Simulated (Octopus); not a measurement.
# CHBClN (SMILES N#CBCl), step by step, part 2 of 2

Octopus 16.4. Earlier steps stand in the parts before.

### Step 3. The polarisability at PZ81 LDA (scalar, in the pseudopotentials, sg15 potentials, box margin 3.5 angstrom, extra states 0, frequencies ev (0) eV, grid spacing 0.19 angstrom) (run 2)

File geometry.xyz:

```xyz
5

N      1.043220    -1.396380     1.226460
C      0.503420    -0.616180     0.572460
B     -0.186580     0.444420    -0.285040
Cl    -1.604480     0.019920    -1.167940
H      0.244420     1.548220    -0.345940
```

Launch:

```console
$ OMP_NUM_THREADS=1 octopus > em_resp.log
```

Output:

```text
Version                : 16.4
************************** Calculation Mode **************************
Input: [CalculationMode = em_resp]
Input: [SpinComponents = unpolarized]
******************************* Space ********************************
Octopus will run in 3 dimension(s).
Octopus will treat the system as periodic in 0 dimension(s).
Input: [AllElectronType = no]
Input: [PseudopotentialSet = sg15]
Reading Coordinates from geometry.xyz
****************************** Species *******************************
  Species 'N'
    type             : pseudopotential
    file format      : UPF2
    valence charge   : 5.0
    atomic number    :   7
    form on file     : kleinman-bylander
    lmax             : 1
    llocal           : -1
    projectors per l : 2
    total projectors : 4
    application form : kleinman-bylander
    orbitals         :  0
    bound orbitals   :  0
  Species 'C'
    type             : pseudopotential
    file format      : UPF2
    valence charge   : 4.0
    atomic number    :   6
    form on file     : kleinman-bylander
    lmax             : 1
    llocal           : -1
    projectors per l : 2
    total projectors : 4
    application form : kleinman-bylander
    orbitals         :  0
    bound orbitals   :  0
  Species 'B'
    type             : pseudopotential
    file format      : UPF2
    valence charge   : 3.0
    atomic number    :   5
    form on file     : kleinman-bylander
    lmax             : 1
    llocal           : -1
    projectors per l : 2
    total projectors : 4
    application form : kleinman-bylander
    orbitals         :  0
    bound orbitals   :  0
  Species 'Cl'
    type             : pseudopotential
    file format      : UPF2
    valence charge   : 7.0
    atomic number    :  17
    form on file     : kleinman-bylander
    lmax             : 1
    llocal           : -1
    projectors per l : 2
    total projectors : 4
    application form : kleinman-bylander
    orbitals         :  0
    bound orbitals   :  0
  Species 'H'
    type             : pseudopotential
    file format      : UPF2
    valence charge   : 1.0
    atomic number    :   1
    form on file     : kleinman-bylander
    lmax             : 0
    llocal           : -1
    projectors per l : 2
    total projectors : 2
    application form : kleinman-bylander
    orbitals         :  0
    bound orbitals   :  0
***************************** Symmetries *****************************
Symmetry elements :
Symmetry group    : C1
Input: [CurvMethod = curv_affine]
Input: [DerivativesStencil = stencil_star]
Input: [SmearingFunction = semiconducting]
Input: [SymmetrizeDensity = no]
******************************* States *******************************
Total electronic charge  =       20.000
Number of states         =       10
States block-size        =        4
************************** Parallelization ***************************
Info: Octopus will run in *serial*
******************************** Grid ********************************
Simulation Box:
  Type = minimum
  Radius  [A] =   3.500
Main mesh:
  Spacing [A] = ( 0.190, 0.190, 0.190)    volume/point [A^3] =      0.00686
  # inner mesh =      56062
  # total mesh =      85040
  Grid Cutoff [eV] =  1041.634699    Grid Cutoff [Ry] =    76.558745
Input: [StatesPack = yes]
** Warning:
**   The XCFunctional that you selected does not match the one used
**   to generate the pseudopotentials.
Input: [StatesOrthogonalization = cholesky_serial]
**************************** Theory Level ****************************
Input: [TheoryLevel = kohn_sham]
Exchange-correlation:
  Exchange
    Slater exchange (LDA)
  Correlation
    Perdew & Zunger (Modified) (LDA)
****************************** Hartree *******************************
Input: [DressedOrbitals = no]
The chosen Poisson solver is 'interpolating scaling functions'
Input: [FilterPotentials = filter_TS]
Info: Pseudopotential for N
  Radii for localized parts:
    local part     =  1.1 A
    non-local part =  1.2 A
    orbitals       =  0.0 A
Info: Pseudopotential for C
  Radii for localized parts:
    local part     =  1.1 A
    non-local part =  1.0 A
    orbitals       =  0.0 A
Info: Pseudopotential for B
  Radii for localized parts:
    local part     =  1.1 A
    non-local part =  1.2 A
    orbitals       =  0.0 A
Info: Pseudopotential for Cl
  Radii for localized parts:
    local part     =  1.3 A
    non-local part =  1.8 A
    orbitals       =  0.0 A
Info: Pseudopotential for H
  Radii for localized parts:
    local part     =  1.1 A
    non-local part =  0.8 A
    orbitals       =  0.0 A
Input: [RelativisticCorrection = non_relativistic]
Input: [DFTULevel = dft_u_none]
Input: [MagneticConstrain = 0]
****************** Approximate memory requirements *******************
Mesh
  global  :       0.6 MiB
  local   :       2.6 MiB
  total   :       3.2 MiB
States
  real    :       6.5 MiB (par_kpoints + par_states + par_domains)
  complex :      13.0 MiB (par_kpoints + par_states + par_domains)
Info: Generating external potential
      done.
Input: [InteractionTiming = timing_exact]
Info: Octopus initialization completed.
Info: Starting calculation mode.
Input: [EMPerturbationType = electric]
Info: Ground-state restart information will be read from 'restart/gs'.
      Block       1 contains       4 states:       1 -       4
      Block       2 contains       4 states:       5 -       8
      Block       3 contains       2 states:       9 -      10
[... 4 lines left out ...]
** Warning:
[... 11 lines left out ...]
** Warning:
[... 9 lines left out ...]
** Warning:
[... 1 line left out ...]
** Warning:
[... 1 line left out ...]
** Warning:
[... 129 lines left out ...]
Info: SCF for response converged in   14 iterations.
[... 129 lines left out ...]
Info: SCF for response converged in   14 iterations.
[... 26 lines left out ...]
    1    3            0.943960      11        0.958887E-02
[... 7 lines of this table left out ...]
SCF Residual:     0.521848E+00 (abs),     0.260924E-01 (rel)
--------------------------------------------
LR SCF Iteration:   4
Frequency:             0.000000 Eta :             0.000000
   ik  ist                norm   iters            residual
    1    1            0.207258      13        0.765650E-03
    1    2            0.232948      13        0.475854E-03
    1    3            0.812819      13        0.294665E-02
[... 7 lines of this table left out ...]
SCF Residual:     0.315187E+00 (abs),     0.157594E-01 (rel)
--------------------------------------------
LR SCF Iteration:   5
Frequency:             0.000000 Eta :             0.000000
   ik  ist                norm   iters            residual
    1    1            0.193819      11        0.906493E-03
    1    2            0.221573      11        0.114202E-02
    1    3            0.778757      11        0.263269E-02
[... 7 lines of this table left out ...]
SCF Residual:     0.990500E-01 (abs),     0.495250E-02 (rel)
--------------------------------------------
LR SCF Iteration:   6
Frequency:             0.000000 Eta :             0.000000
   ik  ist                norm   iters            residual
    1    1            0.189277      11        0.418233E-03
    1    2            0.216625      11        0.420957E-03
    1    3            0.780855      11        0.664844E-03
[... 7 lines of this table left out ...]
SCF Residual:     0.233158E-01 (abs),     0.116579E-02 (rel)
--------------------------------------------
LR SCF Iteration:   7
Frequency:             0.000000 Eta :             0.000000
   ik  ist                norm   iters            residual
    1    1            0.189235      11        0.690294E-04
    1    2            0.216315      11        0.889303E-04
    1    3            0.782086      11        0.160820E-03
[... 7 lines of this table left out ...]
SCF Residual:     0.106695E-01 (abs),     0.533475E-03 (rel)
--------------------------------------------
LR SCF Iteration:   8
Frequency:             0.000000 Eta :             0.000000
   ik  ist                norm   iters            residual
    1    1            0.189170      12        0.283820E-04
    1    2            0.216283      12        0.356754E-04
    1    3            0.781528      12        0.562706E-04
[... 7 lines of this table left out ...]
SCF Residual:     0.337671E-02 (abs),     0.168836E-03 (rel)
--------------------------------------------
LR SCF Iteration:   9
Frequency:             0.000000 Eta :             0.000000
   ik  ist                norm   iters            residual
    1    1            0.189235      11        0.187867E-04
    1    2            0.216280      11        0.841367E-05
    1    3            0.781206      11        0.304657E-04
[... 7 lines of this table left out ...]
SCF Residual:     0.138082E-02 (abs),     0.690409E-04 (rel)
--------------------------------------------
LR SCF Iteration:  10
Frequency:             0.000000 Eta :             0.000000
   ik  ist                norm   iters            residual
    1    1            0.189189      12        0.875747E-05
    1    2            0.216240      12        0.668439E-05
    1    3            0.781017      12        0.125443E-04
[... 7 lines of this table left out ...]
SCF Residual:     0.435980E-03 (abs),     0.217990E-04 (rel)
--------------------------------------------
LR SCF Iteration:  11
Frequency:             0.000000 Eta :             0.000000
   ik  ist                norm   iters            residual
    1    1            0.189181      20        0.391710E-05
    1    2            0.216239      20        0.768754E-07
    1    3            0.781008      20        0.236981E-06
[... 7 lines of this table left out ...]
SCF Residual:     0.255946E-03 (abs),     0.127973E-04 (rel)
--------------------------------------------
LR SCF Iteration:  12
Frequency:             0.000000 Eta :             0.000000
   ik  ist                norm   iters            residual
    1    1            0.189182      14        0.251072E-05
    1    2            0.216246      14        0.323431E-06
    1    3            0.781024      14        0.807420E-06
[... 7 lines of this table left out ...]
SCF Residual:     0.475066E-04 (abs),     0.237533E-05 (rel)
--------------------------------------------
LR SCF Iteration:  13
Frequency:             0.000000 Eta :             0.000000
   ik  ist                norm   iters            residual
    1    1            0.189181      20        0.915998E-06
    1    2            0.216246      20        0.104543E-07
    1    3            0.781023      20        0.462898E-07
[... 7 lines of this table left out ...]
SCF Residual:     0.241279E-04 (abs),     0.120640E-05 (rel)
--------------------------------------------
LR SCF Iteration:  14
Frequency:             0.000000 Eta :             0.000000
   ik  ist                norm   iters            residual
    1    1            0.189181       7        0.973633E-06
    1    2            0.216245       7        0.383314E-06
    1    3            0.781022       7        0.504368E-06
[... 7 lines of this table left out ...]
SCF Residual:     0.101750E-04 (abs),     0.508752E-06 (rel)
--------------------------------------------
LR SCF Iteration:  15
Frequency:             0.000000 Eta :             0.000000
   ik  ist                norm   iters            residual
    1    1            0.189181       0        0.593055E-06
    1    2            0.216245       0        0.842500E-06
    1    3            0.781022       0        0.792017E-06
[... 7 lines of this table left out ...]
SCF Residual:     0.496858E-05 (abs),     0.248429E-06 (rel)
--------------------------------------------
Info: SCF for response converged in   15 iterations.
      Total Hamiltonian applications:    2061
Info: Calculating polarizabilities.
Octopus emitted 4 warnings.
Octopus used 2 experimental features:
  Since you used one or more experimental features, results are likely
  wrong and should not  be considered as valid scientific data.  Check
  or contact the octopus developers for details.
```

Run time: 12 s. Hardware: 1 thread of Arm Neoverse V2, shared host; peak memory 0.095 GiB.

### Step 4. What came out

What follows sums up all 2 parts.

| quantity | value |
| --- | --- |
| run 1, PZ81 LDA: total energy | -34.03293 Eh |
| run 1, PZ81 LDA: dipole moment | 2.65 D |
| run 1, PZ81 LDA: HOMO energy | -8.26 eV |
| run 2, PZ81 LDA: mean static polarisability | 45.3 bohr³ |
